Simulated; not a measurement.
**MnAu2: a trial structure relaxed**

Aim: relax MnAu2 from this start, AlB2 type (P6/mmm, No. 191), and see where it ends.

Computed with an electronic-structure code (DFT PBE, scalar-relativistic, plane waves, PAW, unless a step's input says otherwise).

## Step 1: Starting point

It takes space group P6/mmm (No. 191, hexagonal). The conventional cell has a = 3.735 Å, b = 3.735 Å, c = 4.033 Å, α = 90.00°, β = 90.00°, γ = 120.00°. Mn (site symmetry 6/mmm) has 12 Au at 2.95 Å as nearest neighbours. Au (site symmetry -6m2) has 3 Au at 2.16 Å as nearest neighbours.

As a file:

```cif
data_structure
_symmetry_space_group_name_H-M 'P6/mmm'
_symmetry_Int_Tables_number 191
_cell_length_a 3.7348
_cell_length_b 3.7348
_cell_length_c 4.0326
_cell_angle_alpha 90.000
_cell_angle_beta 90.000
_cell_angle_gamma 120.000
_cell_volume 48.71
loop_
_atom_site_label
_atom_site_type_symbol
_atom_site_symmetry_multiplicity
_atom_site_Wyckoff_symbol
_atom_site_fract_x
_atom_site_fract_y
_atom_site_fract_z
_atom_site_occupancy
Mn1 Mn 1 a 0.00000 0.00000 0.00000 1
Au1 Au 2 d 0.33333 0.66667 0.50000 1
```

## Step 2: Quick check of gap, pressure and forces

Contents of input.yaml:

```yaml
crystal:
  lattice:
    - [3.7348014204, 0.0, 0.0]
    - [-1.8674007102, 3.2344329082, 0.0]
    - [0.0, 0.0, 4.0325928958]
  atoms:
    - { symbol: Mn, position: [0.0, 0.0, 0.0], spin: 4.0 }
    - { symbol: Au, position: [0.3333333333, 0.6666666667, 0.5] }
    - { symbol: Au, position: [0.6666666667, 0.3333333333, 0.5] }
basis:
  ecutwfc: 420
kpoints:
  mp_grid: { grid: [6, 6, 4] }
hamiltonian:
  xc: pbe
scf:
  occupations: { method: gaussian, width: 0.1 }
  lower_state_search: "off"
output:
  forces: true
  stress: true
  eigenvalues: true
  populations: true
magnetization:
  spin_polarized: true
```

Command:

```
dft run input.yaml --threads 1 --pin off --max-ram 2560MiB --backend cpu --events-out ev --progress --plain --runs-dir out
```

Log (excerpt; [...] marks lines left out):

```text
[...]
SCF converged after 15 iterations
Magnetization: 4.1073 μB (28.5536 up, 24.4464 down)
Absolute magnetization: 4.3160 μB (∫|ρ↑−ρ↓|, with the PAW one-centre terms)
Spin contamination: 0.2065 ħ² per cell (⟨S²⟩ above its minimum at these occupations)
Per-site moments (μB) at R_I (Å): [(4.025234168162999, 1.2177508568774498), (0.02295241895459024, 0.8894690497490332), (0.022952418954590662, 0.8894690497490332)]
Free energy (F): -30189.691753 eV
[...]
E sigma→0 (E₀):  -30189.686296 eV
Entropy (-TS):   -0.010915 eV (-3.638 meV/atom)
Fermi energy:    19.995222 eV
[...]
--- Forces (eV/Å), atoms counted from 1 ---
  atom   1  Mn    -0.00000000     0.00000000     0.00000000
  atom   2  Au    -0.00000000    -0.00000000    -0.00000000
  atom   3  Au    -0.00000000     0.00000000     0.00000000
[...]
--- Stress (GPa, compression-positive) ---
      138.775358       0.000000      -0.000000
        0.000000     138.775358       0.000000
       -0.000000       0.000000      -0.716209
  P = ⅓ Tr σ = 92.2782 GPa (922.782 kbar)
--- Band table (eV; the first three rows and the last of 42) ---
[...]
--- Löwdin populations: 3 sites ---
  site symbol       q [e]    m [muB]
     0     Mn     14.6416     4.1684
     1     Au     18.8275    -0.0008
     2     Au     18.8275    -0.0008
  spilling = 0.013272 (of n_electrons = 53.000000)
```

Wall time 6.4 s (1 thread of Intel Xeon Platinum 8488C (Sapphire Rapids), shared host); peak memory 0.37 GiB.

Site by site:

```tsv
atom	moment in the atom's sphere (μB)	Löwdin electrons
Mn1	4.03	14.64
Au2	0.02	18.83
Au3	0.02	18.83
```

The Löwdin counts miss 0.70 of the 53 electrons, which the atomic orbitals do not span, so they are no charges.

The probe gives pressure 92.3 GPa, largest force 0.00 eV/Å, gap on this mesh none (metal). With stress or forces this large, a rough relaxation on a coarse mesh goes ahead of the careful one.

## Step 3: Coarse relaxation

Changes to input.yaml since step 2:

```diff
@@ -6,3 +6,3 @@
   atoms:
-    - { symbol: Mn, position: [0.0, 0.0, 0.0], spin: 4.0 }
+    - { symbol: Mn, position: [0.0, 0.0, 0.0], spin: 4.43 }
     - { symbol: Au, position: [0.3333333333, 0.6666666667, 0.5] }
@@ -25 +25,6 @@
   spin_polarized: true
+relax:
+  adjacent_minimum: "off"
+  f_tol: 0.04
+  max_steps: 70
+  cell: { stress_tol: 0.4 }
```

Command:

```
dft run input.yaml --threads 1 --pin off --max-ram 2560MiB --backend cpu --events-out ev --progress --plain --runs-dir out
```

Log:

```text
Warning: RAYON_NUM_THREADS=1 ignored (pool sized by the plan → 1); use --threads N
Engine: dft, x86_64-unknown-linux-gnu
Pseudopotentials: kind: paw
Pseudopotential: Mn, paw, valence charge 15, recommended cutoff 420 eV (normal), Mn.paw
Pseudopotential: Au, paw, valence charge 19, recommended cutoff 420 eV (normal), Au.paw
Functional definition: PBE
  parameter kappa = 0.804
  parameter beta = 0.06672455060314922
  exchange = pbe_x(kappa = kappa, mu = beta*pi^2/3)
  correlation = pbe_c(beta = beta)
Crystal: 3 atoms, lattice volume = 48.714 Å³
Basis set: ecut = 420 eV, 949 PW (Γ), exchange–correlation on 50×50×54 points (8 copies of the dense FFT grid, shifted against one another)
Bands: 35, of which v1, the nominal top of the filled ones, is band 27 counted from 1 (26 counted from 0)
Symmetry: 24 space group operations
Space group: P6/mmm (ITA 191), of the structure as read, at distance tolerance 3.7e-5 Å
Magnetic group: BNS 191.233 (UNI 1463), of the structure as read, at distance tolerance 3.7e-5 Å
k-points: 21 of 144
Non-local potential: Mn, projectors of the file, l = 0: 3, l = 1: 2, l = 2: 3, l = 3: 1
Non-local potential: Au, projectors of the file, l = 0: 3, l = 1: 2, l = 2: 2, l = 3: 1
PAW form: soft (Blöchl's): semilocal exchange-correlation on the pseudo side does not see the compensation charge
PAW one-centre angular grid: Mn, 590 points (default); XC on 64 Gauss nodes
PAW one-centre angular grid: Au, 590 points (default); XC on 64 Gauss nodes
Initial density: superposition of atomic densities (chi_scale 0.1, normalization cell, long waves kept (reshape's long-wave potential 0.00 eV rms))
Starting moments: Σ|m| = 4.43 μB on 1 of 3 sites
Initial wavefunctions: pseudopotential atomic-orbital guess
Functional: x = pbe(κ = 0.804, μ = 0.2195149727645171), c = pbe(β = 0.06672455060314922)
SCF iter   1: F=—  HF=-30209.087575 eV  |F-HF|=—  |Δ(HF+E_count)|=         —  Δρ=4.82e-1 (↑1.65e-1 ↓4.82e-1)  dr2=2.65e2  dr2_m=1.73e1  M=0.151 μB ∫|m|=0.587 μB  β_m=0.30  ethr=3.10e-3  ⟨swp⟩=5.8  Hψ=5205  notcnv=0  defer=2
preconditioner: auto → Kerker (q_TF=auto, 2.767 Å⁻¹)  [metal: Δε(μ)=0.045 eV  Ē_g=10.216 eV  σ=0.100 eV  W_gap=0.25  n_scr=20 (ndim 8)  ℏωp=28.7 eV  f_vac=0.000  D(μ)=1.51/eV (n_scr^D=8)]
spin=Collinear: Kerker preconditioning applied to the charge; magnetization (m = ρ↑ − ρ↓) channel mixes plain (no charge-response kernel on spin).
SCF iter   2: F=—  HF=-30193.705406 eV  |F-HF|=—  |Δ(HF+E_count)|=    1.54e1  Δρ=1.77e-1 (↑1.77e-1 ↓7.94e-2)  dr2=2.27e1  dr2_m=1.12e0  M=3.835 μB ∫|m|=3.893 μB  β_m=0.30  ethr=3.10e-3  ⟨swp⟩=4.0  Hψ=3735  notcnv=0  defer=105
SCF iter   3: F=—  HF=-30190.213702 eV  |F-HF|=—  |Δ(HF+E_count)|=    3.49e0  Δρ=4.65e-2 (↑4.65e-2 ↓3.89e-2)  dr2=2.31e0  dr2_m=2.89e-2  M=4.069 μB ∫|m|=4.215 μB  β_m=0.30  ethr=3.10e-3  ⟨swp⟩=3.6  Hψ=3293  notcnv=0  defer=116
SCF iter   4: F=—  HF=-30189.953518 eV  |F-HF|=—  |Δ(HF+E_count)|=   2.60e-1  Δρ=3.99e-2 (↑3.40e-2 ↓3.99e-2)  dr2=3.31e0  dr2_m=1.69e-2  M=3.813 μB ∫|m|=3.944 μB  β_m=0.30  ethr=3.10e-3  ⟨swp⟩=3.1  Hψ=2905  notcnv=0  defer=114
SCF iter   5: F=—  HF=-30189.729368 eV  |F-HF|=—  |Δ(HF+E_count)|=   2.24e-1  Δρ=2.92e-2 (↑1.27e-2 ↓2.92e-2)  dr2=6.71e-1  dr2_m=5.85e-2  M=4.219 μB ∫|m|=4.349 μB  β_m=0.30  ethr=3.10e-3  ⟨swp⟩=2.5  Hψ=2294  notcnv=0  defer=111
SCF iter   6: F=—  HF=-30189.817470 eV  |F-HF|=—  |Δ(HF+E_count)|=   8.81e-2  Δρ=2.45e-2 (↑2.41e-2 ↓2.45e-2)  dr2=1.44e0  dr2_m=6.45e-3  M=3.971 μB ∫|m|=4.111 μB  β_m=0.30  ethr=1.27e-3  ⟨swp⟩=2.4  Hψ=2650  notcnv=0  defer=115
SCF iter   7: F=—  HF=-30189.681413 eV  |F-HF|=—  |Δ(HF+E_count)|=   1.36e-1  Δρ=8.63e-3 (↑8.63e-3 ↓8.28e-3)  dr2=2.43e-3  dr2_m=3.08e-2  M=4.115 μB ∫|m|=4.283 μB  β_m=0.30  ethr=1.27e-3  ⟨swp⟩=2.3  Hψ=1946  notcnv=0  defer=114
SCF iter   8: F=—  HF=-30189.685673 eV  |F-HF|=—  |Δ(HF+E_count)|=   4.26e-3  Δρ=6.10e-3 (↑5.82e-3 ↓6.10e-3)  dr2=1.22e-3  dr2_m=1.55e-2  M=4.113 μB ∫|m|=4.289 μB  β_m=0.30  ethr=4.58e-6  ⟨swp⟩=2.0  Hψ=2468  notcnv=0  defer=111
Mixer restart at iter 8: flushing history
spin-set hold released at iteration 8 (the charge has settled, or the pull on large starting moments outlasts its swing): the magnetisation degrees of freedom join the quasi-Newton model from the next iteration; the mixer history was flushed
SCF iter   9: F=—  HF=-30189.688353 eV  |F-HF|=—  |Δ(HF+E_count)|=   2.68e-3  Δρ=4.41e-3 (↑4.41e-3 ↓4.35e-3)  dr2=7.11e-4  dr2_m=8.35e-3  M=4.112 μB ∫|m|=4.294 μB  β_m=0.65  ethr=2.30e-6  ⟨swp⟩=1.7  Hψ=1454  notcnv=0  defer=111
SCF iter  10: F=—  HF=-30189.691964 eV  |F-HF|=—  |Δ(HF+E_count)|=   3.61e-3  Δρ=7.36e-4 (↑4.07e-4 ↓7.36e-4)  dr2=7.06e-4  dr2_m=2.28e-5  M=4.111 μB ∫|m|=4.316 μB  β_m=0.56  ethr=1.34e-6  ⟨swp⟩=2.0  Hψ=2588  notcnv=0  defer=111
SCF iter  11: F=—  HF=-30189.691889 eV  |F-HF|=—  |Δ(HF+E_count)|=   7.50e-5  Δρ=3.08e-4 (↑2.35e-4 ↓3.08e-4)  dr2=9.25e-5  dr2_m=7.38e-6  M=4.107 μB ∫|m|=4.312 μB  β_m=0.69  ethr=1.33e-6  ⟨swp⟩=1.7  Hψ=1493  notcnv=0  defer=111
SCF iter  12: F=—  HF=-30189.691751 eV  |F-HF|=—  |Δ(HF+E_count)|=   1.37e-4  Δρ=9.00e-5 (↑8.38e-5 ↓9.00e-5)  dr2=1.09e-5  dr2_m=8.24e-7  M=4.107 μB ∫|m|=4.314 μB  β_m=0.84  ethr=1.74e-7  ⟨swp⟩=1.3  Hψ=1395  notcnv=0  defer=111
SCF iter  13: F=—  HF=-30189.691754 eV  |F-HF|=—  |Δ(HF+E_count)|=   2.56e-6  Δρ=4.21e-5 (↑4.21e-5 ↓3.43e-5)  dr2=3.47e-6  dr2_m=2.47e-8  M=4.107 μB ∫|m|=4.315 μB  β_m=0.90  ethr=2.05e-8  ⟨swp⟩=2.1  Hψ=2250  notcnv=0  defer=111
SCF iter  14: F=—  HF=-30189.691753 eV  |F-HF|=—  |Δ(HF+E_count)|=   2.76e-7  Δρ=1.58e-5 (↑1.28e-5 ↓1.58e-5)  dr2=4.21e-7  dr2_m=5.01e-9  M=4.107 μB ∫|m|=4.315 μB  β_m=0.90  ethr=6.54e-9  ⟨swp⟩=2.0  Hψ=1586  notcnv=0  defer=111
SCF iter  15: F=—  HF=-30189.691753 eV  |F-HF|=—  |Δ(HF+E_count)|=   2.24e-8  Δρ=1.29e-5 (↑6.93e-6 ↓1.29e-5)  dr2=2.40e-7  dr2_m=4.96e-9  M=4.107 μB ∫|m|=4.315 μB  β_m=0.95  ethr=1.89e-10  ⟨swp⟩=10.4  Hψ=6856  notcnv=0
iter 16 did not close the SCF: its close was put off until two iterations running show no level that it waits for move by more than its bar (scf_convergence_deferred on its scf_iter line)
SCF iter  16: F=-30189.691753 eV  HF=-30189.691753 eV  |F-HF|=8.26e-10  |Δ(HF+E_count)|=   2.41e-8  Δρ=1.11e-6 (↑7.54e-7 ↓1.11e-6)  dr2=1.61e-9  dr2_m=7.89e-11  M=4.107 μB ∫|m|=4.315 μB  β_m=0.97  ethr=1.89e-10  ⟨swp⟩=2.6  Hψ=4301  notcnv=0
SCF iter  17: F=-30189.691753 eV  HF=-30189.691753 eV  |F-HF|=3.27e-11  |Δ(HF+E_count)|=  1.56e-10  Δρ=3.21e-7 (↑1.99e-7 ↓3.21e-7)  dr2=1.03e-10  dr2_m=3.79e-12  M=4.107 μB ∫|m|=4.315 μB  ethr=3.03e-12  ⟨swp⟩=1.5  Hψ=3496  notcnv=0
SCF 1 converged in 17 iterations: F = -30189.691753 eV  dr2 = 1.03e-10
relax step   1: F+E_penalty+E_count = -30189.69175326 eV  Δ(F+E_penalty+E_count) = +0.000e0 eV  max|allowed force component| = 5.921e-16 eV/Å  Δτ_max = 0.0000 Å  P = +92.279 GPa  Ω = 48.714 Å³  (17 SCF iters, dr2 threshold 1.00e-7 eV, accepted)
[... from here on, the SCF cycles and remarks between the steps are left out ...]
relax step   2: F+E_penalty+E_count = -30192.91278207 eV  Δ(F+E_penalty+E_count) = -3.221e0 eV  max|allowed force component| = 3.146e-16 eV/Å  Δτ_max = 0.0000 Å  P = +49.569 GPa  Ω = 53.516 Å³  energy of the carried Pulay correction = -3.124e-3 eV  (9 SCF iters, dr2 threshold 3.00e-7 eV, accepted)
relax step   3: F+E_penalty+E_count = -30194.80202418 eV  Δ(F+E_penalty+E_count) = -1.889e0 eV  max|allowed force component| = 1.234e-16 eV/Å  Δτ_max = 0.0000 Å  P = +23.297 GPa  Ω = 57.309 Å³  energy of the carried Pulay correction = -5.536e-3 eV  (10 SCF iters, dr2 threshold 3.00e-7 eV, accepted)
relax step   4: F+E_penalty+E_count = -30195.86024790 eV  Δ(F+E_penalty+E_count) = -1.058e0 eV  max|allowed force component| = 8.018e-17 eV/Å  Δτ_max = 0.0000 Å  P = +8.747 GPa  Ω = 58.878 Å³  energy of the carried Pulay correction = -6.733e-3 eV  (10 SCF iters, dr2 threshold 3.00e-7 eV, accepted)
relax step   5: F+E_penalty+E_count = -30196.38311262 eV  Δ(F+E_penalty+E_count) = -5.229e-1 eV  max|allowed force component| = 1.449e-16 eV/Å  Δτ_max = 0.0000 Å  P = +2.415 GPa  Ω = 58.446 Å³  energy of the carried Pulay correction = -6.789e-3 eV  (7 SCF iters, dr2 threshold 3.00e-7 eV, accepted)
relax step   6: F+E_penalty+E_count = -30196.68068147 eV  Δ(F+E_penalty+E_count) = -2.976e-1 eV  max|allowed force component| = 1.388e-16 eV/Å  Δτ_max = 0.0000 Å  P = -0.358 GPa  Ω = 56.916 Å³  energy of the carried Pulay correction = -6.199e-3 eV  (11 SCF iters, dr2 threshold 3.00e-7 eV, accepted)
relax step   7: F+E_penalty+E_count = -30196.84875624 eV  Δ(F+E_penalty+E_count) = -1.681e-1 eV  max|allowed force component| = 4.071e-16 eV/Å  Δτ_max = 0.0000 Å  P = -0.535 GPa  Ω = 54.676 Å³  energy of the carried Pulay correction = -5.151e-3 eV  (8 SCF iters, dr2 threshold 3.00e-7 eV, accepted)
relax step   8: F+E_penalty+E_count = -30196.87667598 eV  Δ(F+E_penalty+E_count) = -2.792e-2 eV  max|allowed force component| = 1.264e-16 eV/Å  Δτ_max = 0.0000 Å  P = +0.752 GPa  Ω = 52.469 Å³  energy of the carried Pulay correction = -4.033e-3 eV  (10 SCF iters, dr2 threshold 3.00e-7 eV, accepted)
relax step   9: F+E_penalty+E_count = -30196.88217989 eV  Δ(F+E_penalty+E_count) = -5.504e-3 eV  max|allowed force component| = 1.850e-17 eV/Å  Δτ_max = 0.0000 Å  P = +0.152 GPa  Ω = 53.047 Å³  energy of the carried Pulay correction = -4.341e-3 eV  (7 SCF iters, dr2 threshold 3.00e-7 eV, accepted)
relax step  10: F+E_penalty+E_count = -30196.88249623 eV  Δ(F+E_penalty+E_count) = -3.163e-4 eV  max|allowed force component| = 2.529e-16 eV/Å  Δτ_max = 0.0000 Å  P = -0.063 GPa  Ω = 53.293 Å³  energy of the carried Pulay correction = -4.468e-3 eV  (7 SCF iters, dr2 threshold 3.00e-7 eV, accepted)
relax step  11: F+E_penalty+E_count = -30197.03158488 eV  Δ(F+E_penalty+E_count) = -1.491e-1 eV  max|allowed force component| = 1.881e-16 eV/Å  Δτ_max = 0.0000 Å  P = +4.378 GPa  Ω = 53.293 Å³  stress off target by 6.57e0 GPa  SCF on the basis re-selected at this cell (its energy is not comparable with the rows above)  (8 SCF iters)
relax step  12: F+E_penalty+E_count = -30197.06164330 eV  Δ(F+E_penalty+E_count) = -3.006e-2 eV  max|allowed force component| = 1.820e-16 eV/Å  Δτ_max = 0.0000 Å  P = +2.151 GPa  Ω = 53.836 Å³  energy of the carried Pulay correction = -2.665e-4 eV  (6 SCF iters, dr2 threshold 3.00e-7 eV, accepted)
relax step  13: F+E_penalty+E_count = -30197.07142431 eV  Δ(F+E_penalty+E_count) = -9.781e-3 eV  max|allowed force component| = 6.785e-17 eV/Å  Δτ_max = 0.0000 Å  P = -0.241 GPa  Ω = 54.626 Å³  energy of the carried Pulay correction = -6.476e-4 eV  (7 SCF iters, dr2 threshold 3.00e-7 eV, accepted)
relax step  14: F+E_penalty+E_count = -30197.07214346 eV  Δ(F+E_penalty+E_count) = -7.192e-4 eV  max|allowed force component| = 4.934e-17 eV/Å  Δτ_max = 0.0000 Å  P = -0.036 GPa  Ω = 54.330 Å³  energy of the carried Pulay correction = -5.366e-4 eV  (6 SCF iters, dr2 threshold 3.00e-7 eV, accepted)
relax step  15: F+E_penalty+E_count = -30197.07257840 eV  Δ(F+E_penalty+E_count) = -4.349e-4 eV  max|allowed force component| = 5.397e-17 eV/Å  Δτ_max = 0.0000 Å  P = -0.051 GPa  Ω = 54.330 Å³  stress off target by 7.80e-2 GPa  SCF on the basis re-selected at this cell (its energy is not comparable with the rows above)  (5 SCF iters)
basis re-selected at this cell: Δ(F+E_penalty+E_count) = -4.349e-4 eV, ΔP = -0.014 GPa vs the last step (what re-selecting the basis moved, of the pressure what is left beyond the Pulay correction that the steps carried, after the strain that the cell walked since its last selection, with what the two solves' SCF thresholds leave and, on support functions, any second-order correction that the steps lacked; it is no measure of the basis error at this ecutwfc). The dense FFT grid was sized anew with the basis: this SCF ran on 32×32×20 points, the steps before it on 32×32×24, so part of this shift can come from that change (see relax.cell in the input reference). This SCF's stress stands 7.80e-2 GPa from its target on what of the cell is left free (relax.cell.stress_tol is 4.00e-1 GPa) and its largest allowed force component is 5.40e-17 eV/Å (relax.f_tol is 4.00e-2 eV/Å): within both
SCF converged after 5 iterations
Magnetization: 4.3115 μB (28.6557 up, 24.3443 down)
Absolute magnetization: 4.5097 μB (∫|ρ↑−ρ↓|, with the PAW one-centre terms)
Spin contamination: 0.1996 ħ² per cell (⟨S²⟩ above its minimum at these occupations)
Per-site moments (μB) at R_I (Å): [(4.174989290589956, 1.226803917664925), (0.041807863951975936, 1.093809586587114), (0.041807863951975825, 1.093809586587114)]
Free energy (F): -30197.072578 eV
Harris-Foulkes:  -30197.072578 eV  (|F-HF|=1.03e-9)
Internal energy: -30197.066243 eV  (E = F + TS)
E sigma→0 (E₀):  -30197.069411 eV
Entropy (-TS):   -0.006335 eV (-2.112 meV/atom)
Fermi energy:    16.643427 eV
--- Per-component energies (eV) ---
  E_band       = -779.757766
  E_kinetic    = 1507.229891
  E_local      = -5821.579128  (includes V_loc(G=0)·N_el)
  E_nonlocal   = 396.946478
  E_hartree    = 2429.907612
  E_xc         = -567.001542
  E_vxc        = -692.277901  (∫ρ·V_xc dr)
  E_paw        = -20718.500015  (= ΣΔE_a)
  E_vpaw       = -1029.895554  (= ΣTr[D̂ρ^β])
  E_aug_tail   = 0.002848  (compensation charges beyond the density's cutoff)
  E_ewald      = -7424.072387
  E_smearing   = -0.006335  (= −TS)
  E_closure    = -0.000000  (closes the sum)
  Σ components = -30197.072578   (vs F -30197.072578, Δ=0.00e0)
--- Forces (eV/Å), atoms counted from 1 ---
  atom   1  Mn     0.00000000    -0.00000000     0.00000000
  atom   2  Au    -0.00000000     0.00000000    -0.00000000
  atom   3  Au     0.00000000    -0.00000000     0.00000000
  max |Σ_I F_I| component: 1.85e-17 eV/Å
--- Stress (GPa, compression-positive) ---
       -0.078037       0.000000      -0.000000
        0.000000      -0.078037      -0.000000
       -0.000000      -0.000000       0.003352
  P = ⅓ Tr σ = -0.0509 GPa (-0.509 kbar)
--- Band table (eV; the first three rows and the last of 42) ---
  k-point 0 ↑: bands = ["-88.8054", "-88.7838", "-64.9196", "-40.3867", "-40.3867", "-40.1825", "-40.1825", "-40.1287", "-40.0895", "-33.6605", "-33.6605", "-33.6246", "7.8052", "10.7257", "11.9140", "11.9140", "11.9186", "11.9348", "11.9348", "12.8541", "12.8541", "13.3474", "13.6309", "13.6309", "13.6530", "13.6530", "14.8880", "14.8880", "20.6748", "21.0855", "21.2396", "21.2396", "21.8635", "21.8635", "25.9363"]
[... 3 lines left out ...]
--- Relaxed structure (13 steps of the walk, 13 accepted, 2 SCFs on fresh bases) ---
  F+E_penalty+E_count = -30197.07257840 eV   max|allowed force component| = 5.397e-17 eV/Å   (the final SCF, on the basis selected at the relaxed cell)
  cell:  # Å, volume = 54.3299 Å³
    - [4.592809158241916, 2.0760635976390275e-32, 2.2638782992671863e-18]
    - [-2.296404579120958, 3.977489405771323, -1.1319391496335928e-18]
    - [2.4443868679748022e-18, 7.088487816972322e-34, 2.974070103430121]
  atoms:
    - { symbol: Mn, position: [-6.053204782920112e-34, 7.267335000686425e-35, 0.0] }
    - { symbol: Au, position: [0.3333333333333333, 0.6666666666666666, 0.49999999999999994] }
    - { symbol: Au, position: [0.6666666666666666, 0.3333333333333333, 0.49999999999999994] }
--- Löwdin populations: 3 sites ---
  site symbol       q [e]    m [muB]
     0     Mn     14.4882     4.3034
     1     Au     18.9515     0.0148
     2     Au     18.9515     0.0148
  spilling = 0.011485 (of n_electrons = 53.000000)
```

It took 72 s on 1 thread of Intel Xeon Platinum 8488C (Sapphire Rapids), shared host; peak memory 0.41 GiB.

The steps of the relaxation:

| step | energy from step 1 (eV/cell) | largest force component (eV/Å) | pressure (GPa) | volume (Å³) |
| --- | --- | --- | --- | --- |
| 1 | 0.0000 | 0.0000 | 92.28 | 48.71 |
| 2 | -3.2210 | 0.0000 | 49.57 | 53.52 |
| 3 | -5.1103 | 0.0000 | 23.30 | 57.31 |
| 4 | -6.1685 | 0.0000 | 8.75 | 58.88 |
| 5 | -6.6914 | 0.0000 | 2.42 | 58.45 |
| 6 | -6.9889 | 0.0000 | -0.36 | 56.92 |
| 7 | -7.1570 | 0.0000 | -0.54 | 54.68 |
| 8 | -7.1849 | 0.0000 | 0.75 | 52.47 |
| 9 | -7.1904 | 0.0000 | 0.15 | 53.05 |
| 10 | -7.1907 | 0.0000 | -0.06 | 53.29 |
| 11 | -7.3398 | 0.0000 | 4.38 | 53.29 |
| 12 | -7.3699 | 0.0000 | 2.15 | 53.84 |
| 13 | -7.3797 | 0.0000 | -0.24 | 54.63 |
| 14 | -7.3804 | 0.0000 | -0.04 | 54.33 |
| 15 | -7.3808 | 0.0000 | -0.05 | 54.33 |

Step 1 is the start. Steps 11, 15 each repeat the geometry before them on a plane-wave basis chosen anew, so the energy can jump there without any move.

|  | before | after | change |
| --- | --- | --- | --- |
| a (Å) | 3.735 | 4.593 | +23.0 % |
| b (Å) | 3.735 | 4.593 | +23.0 % |
| c (Å) | 4.033 | 2.974 | -26.2 % |
| volume (Å³/atom) | 16.24 | 18.11 | +11.5 % |
| shortest distance (Å) | 2.156 | 2.652 | +23.0 % |
| space group (0.01 Å) | P6/mmm | P6/mmm | same |

Forces and stress were held to the start's 24 operations: a distortion of lower symmetry was not tested.

Site by site:

```tsv
atom	moment in the atom's sphere (μB)	Löwdin electrons
Mn1	4.17	14.49
Au2	0.04	18.95
Au3	0.04	18.95
```

The Löwdin counts miss 0.61 of the 53 electrons, which the atomic orbitals do not span, so they are no charges.

(Continued in part 2 of 4.)
